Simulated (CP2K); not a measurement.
# AlCNClF (SMILES N#[C][Al]([F])[Cl]): MNDO, part 2 of 2

CP2K 2026.2. Earlier steps stand in the parts before.

### 3 The doublet cation

The input, molecule.xyz:

```xyz
5

N      1.235190    -1.382160     1.582360
C      0.639160    -0.753610     0.829690
Al    -0.367960     0.345370    -0.449930
F     -1.573080    -0.493040    -1.190990
Cl     0.066680     2.283440    -0.771130
```

The input, run.inp:

```
&GLOBAL
 PROJECT run
 RUN_TYPE ENERGY
 PRINT_LEVEL MEDIUM
&END GLOBAL
&FORCE_EVAL
 METHOD QS
 &DFT
  CHARGE 1
  MULTIPLICITY 2
  LSD T
  &QS
   METHOD MNDO
   EPS_DEFAULT 1.0E-10
   &SE
    &COULOMB
     CUTOFF [angstrom] 50
     RC_RANGE [angstrom] 0
    &END COULOMB
    &EXCHANGE
     CUTOFF [angstrom] 50
     RC_RANGE [angstrom] 0
    &END EXCHANGE
   &END SE
  &END QS
  &POISSON
   PERIODIC NONE
   POISSON_SOLVER ANALYTIC
  &END POISSON
  &SCF
   SCF_GUESS ATOMIC
   EPS_SCF 1.0E-07
   MAX_SCF 80
   ADDED_MOS 4
   &DIAGONALIZATION
    ALGORITHM STANDARD
   &END DIAGONALIZATION
   &MIXING
    METHOD DIRECT_P_MIXING
    ALPHA 0.4
   &END MIXING
  &END SCF
  &PRINT
   &MOMENTS
    PERIODIC F
    REFERENCE COM
    MAX_MOMENT 1
   &END MOMENTS
   &MO ON
    ENERGIES T
    OCCUPATION_NUMBERS T
    NDIGITS 6
    &EACH
     QS_SCF 0
    &END EACH
    ADD_LAST NUMERIC
   &END MO
   &HIRSHFELD OFF
   &END HIRSHFELD
  &END PRINT
 &END DFT
 &SUBSYS
  &CELL
   ABC 12.8 13.7 12.8
   PERIODIC NONE
  &END CELL
  &TOPOLOGY
   COORD_FILE_NAME molecule.xyz
   COORD_FILE_FORMAT XYZ
   &CENTER_COORDINATES
   &END CENTER_COORDINATES
  &END TOPOLOGY
 &END SUBSYS
&END FORCE_EVAL
```

The run is started by

```bash
$ OMP_NUM_THREADS=1 cp2k.psmp run.inp > run.out
```

The log of the run:

```text
CP2K| version string:                                       CP2K version 2026.2
 CP2K| Input file name                                                   run.inp

 GLOBAL| Basis set file name                                           BASIS_SET
 GLOBAL| Potential file name                                           POTENTIAL
 GLOBAL| Coordinate file name                                       molecule.xyz
 GLOBAL| Method name                                                        CP2K
 GLOBAL| Project name                                                        run
 GLOBAL| Run type                                                         ENERGY
 GLOBAL| FFT library                                                       FFTW3
 GLOBAL| Diagonalization library                                       ScaLAPACK
 GLOBAL| Global print level                                               MEDIUM
 GLOBAL| Total number of message passing processes                             1
 GLOBAL| Number of threads for this process                                    1
 GLOBAL| CPU model name                                                  UNKNOWN

 CELL| Volume [angstrom^3]:                                          2244.608000
 CELL| Vector a [angstrom]:      12.800     0.000     0.000   |a| =    12.800000
 CELL| Vector b [angstrom]:       0.000    13.700     0.000   |b| =    13.700000
 CELL| Vector c [angstrom]:       0.000     0.000    12.800   |c| =    12.800000
 CELL| Angle (b,c), alpha [degree]:                                    90.000000
 CELL| Angle (a,c), beta  [degree]:                                    90.000000
 CELL| Angle (a,b), gamma [degree]:                                    90.000000
 CELL| Numerically orthorhombic:                                             YES
 CELL| Periodicity                                                          NONE

 GENERATE|  Preliminary Number of Bonds generated:                             0
 GENERATE|  Achieved consistency in connectivity generation.

                                   2008 - 2015

 SEMIEMPIRICAL|                             Coulomb Integral cutoff/taper values
 SEMIEMPIRICAL| Cutoff [a.u.]                                             94.486
 SEMIEMPIRICAL| Taper  [a.u.]                                             94.486
 SEMIEMPIRICAL| Range  [a.u.]                                              0.000

 SEMIEMPIRICAL|                            Exchange Integral cutoff/taper values
 SEMIEMPIRICAL| Cutoff [a.u.]                                             94.486
 SEMIEMPIRICAL| Taper  [a.u.]                                             94.486
 SEMIEMPIRICAL| Range  [a.u.]                                              0.000

 ATOMIC KIND INFORMATION

  1. Atomic kind: N                                     Number of atoms:       1

     Orbital Basis Set                                           Nitrogen_STO-6G

       Number of orbital shell sets:                                           2
       Number of orbital shells:                                               2
       Number of primitive Cartesian functions:                               12
       Number of Cartesian basis functions:                                    4
       Number of spherical basis functions:                                    4
       Norm type:                                                              2

     AE Potential information for                                       Nitrogen
       Gaussian exponent of the core charge distribution:               3.555556
       Electronic configuration (s p d ...):                       2   3   0   0

  2. Atomic kind: C                                     Number of atoms:       1

     Orbital Basis Set                                             Carbon_STO-6G

       Number of orbital shell sets:                                           2
       Number of orbital shells:                                               2
       Number of primitive Cartesian functions:                               12
       Number of Cartesian basis functions:                                    4
       Number of spherical basis functions:                                    4
       Norm type:                                                              2

     AE Potential information for                                         Carbon
       Gaussian exponent of the core charge distribution:               3.373250
       Electronic configuration (s p d ...):                       2   2   0   0

  3. Atomic kind: Al                                    Number of atoms:       1

     Orbital Basis Set                                          Aluminium_STO-6G

       Number of orbital shell sets:                                           2
       Number of orbital shells:                                               2
       Number of primitive Cartesian functions:                               12
       Number of Cartesian basis functions:                                    4
       Number of spherical basis functions:                                    4
       Norm type:                                                              2

     AE Potential information for                                      Aluminium
       Gaussian exponent of the core charge distribution:               1.436369
       Electronic configuration (s p d ...):                       2   1   0   0

  4. Atomic kind: F                                     Number of atoms:       1

     Orbital Basis Set                                           Fluorine_STO-6G

[... 100 lines left out ...]
  Step     Update method      Time    Convergence         Total energy    Change
[... 48 lines left out ...]
  *** SCF run converged in    46 steps ***

  Core-core repulsion energy [eV]:                           1287.93204802639207
  Core Hamiltonian energy [eV]:                             -2004.71780292717722
  Two-electron integral energy [eV]:                         -982.29020627782495
  Electronic energy [eV]:                                   -2495.86290606608964

  Total energy [eV]:                                        -1207.93085803969757

  Atomic reference energy [eV]:                              1215.18624709651499
  Heat of formation [kcal/mol]:                               167.31325963997392

 MO| ALPHA EIGENVALUES AND OCCUPATION NUMBERS
 MO|
 MO|  Index      Eigenvalue [a.u.]        Eigenvalue [eV]             Occupation
 MO|      1              -1.741516             -47.389054               1.000000
 MO|      2              -1.695505             -46.137038               1.000000
 MO|      3              -1.110392             -30.215302               1.000000
[... 13 lines of this table left out ...]
 MO|     17              -0.178673              -4.861928               0.000000
 MO| Sum:                                                              13.000000
 MO| E(Fermi):           -0.653219 a.u.        -17.775006 eV
 MO| Band gap:            0.415107 a.u.         11.295646 eV

 MO| BETA EIGENVALUES AND OCCUPATION NUMBERS
 MO|
 MO|  Index      Eigenvalue [a.u.]        Eigenvalue [eV]             Occupation
 MO|      1              -1.738191             -47.298571               1.000000
 MO|      2              -1.659662             -45.161707               1.000000
 MO|      3              -1.107485             -30.136204               1.000000
[... 12 lines of this table left out ...]
 MO|     16              -0.201632              -5.486692               0.000000
 MO| Sum:                                                              12.000000
 MO| E(Fermi):           -0.650131 a.u.        -17.690957 eV
 MO| Band gap:            0.220002 a.u.          5.986558 eV

 POPULATION ANALYSIS

 # Atom  Element  Kind  Atomic population (alpha,beta)   Net charge  Spin moment
      1     N        1           2.880375     1.915985     0.203640     0.964389
      2     C        2           1.918514     1.955016     0.126471    -0.036502
      3     Al       3           0.872583     0.856488     1.270929     0.016095
      4     F        4           3.706072     3.685294    -0.391366     0.020778
      5     Cl       5           3.622456     3.587217    -0.209673     0.035239
 # Total charge and spin        13.000000    12.000000     1.000000

 SE_DIPOLE| Dipole type                                             non-periodic
 SE_DIPOLE| Moment [a.u.]          -1.31017444       1.81951193      -1.79201932
 SE_DIPOLE| Moment [Debye]         -3.33013093       4.62473759      -4.55485834
 SE_DIPOLE| Derivative [a.u.]       0.00000000       0.00000000       0.00000000

 ENERGY| Total FORCE_EVAL ( QS ) energy [hartree]            -44.390644165958484

 MEMORY| Estimated peak process memory [MiB]                                 138

 -------------------------------------------------------------------------------
 ----                             MULTIGRID INFO                            ----
 -------------------------------------------------------------------------------
 total grid count     :          3660              cutoff [a.u.]            1.00

 -------------------------------------------------------------------------------
 -                                                                             -
 -                                T I M I N G                                  -
 -                                                                             -
 -------------------------------------------------------------------------------
 SUBROUTINE                       CALLS  ASD         SELF TIME        TOTAL TIME
                                MAXIMUM       AVERAGE  MAXIMUM  AVERAGE  MAXIMUM
 CP2K                                 1  1.0    0.003    0.003    0.134    0.134
 qs_energies                          1  2.0    0.000    0.000    0.124    0.124
 scf_env_do_scf                       1  3.0    0.000    0.000    0.122    0.122
 scf_env_do_scf_inner_loop           46  4.0    0.004    0.004    0.122    0.122
 qs_scf_new_mos                      46  5.0    0.001    0.001    0.091    0.091
 calculate_dm_sparse                 92  6.0    0.000    0.000    0.059    0.059
 cp_dbcsr_plus_fm_fm_t               92  7.0    0.001    0.001    0.058    0.058
 dbcsr_multiply_generic              92  8.0    0.003    0.003    0.044    0.044
 qs_ks_update_qs_env                 46  5.0    0.000    0.000    0.022    0.022
 make_m2s                           184  9.0    0.002    0.002    0.022    0.022
 rebuild_ks_matrix                   46  6.0    0.000    0.000    0.021    0.021
 build_se_fock_matrix                46  7.0    0.001    0.001    0.021    0.021
 build_fock_matrix_coulomb           46  8.0    0.003    0.003    0.017    0.017
 dbcsr_finalize                    1583 10.3    0.004    0.004    0.013    0.013
 qs_diis_b_step                      45  6.0    0.001    0.001    0.013    0.013
 -------------------------------------------------------------------------------

 -------------------------------------------------------------------------------
```

Wall time 0.4 s (1 thread of Arm Neoverse V1, shared host).

### 4 Outcome

What follows sums up all 2 parts.

At MNDO:

| quantity | value |
| --- | --- |
| singlet AlCNClF: total energy | -44.84689 Eh |
| singlet AlCNClF: dipole moment | 1.95 D |
| singlet AlCNClF: HOMO energy | -12.87 eV |
| singlet AlCNClF: heat of formation | -119.0 kcal/mol |
| doublet cation: total energy | -44.39064 Eh |
| doublet cation: HOMO energy (highest over α and β) | -17.69 eV |
| doublet cation: LUMO energy (lowest over α and β) | -11.70 eV |
| doublet cation: heat of formation | 167.3 kcal/mol |
| vertical ionisation energy (to the doublet cation) | 12.415 eV |

What this shows: The vertical ionisation energy comes to 12.42 eV (1198 kJ/mol).
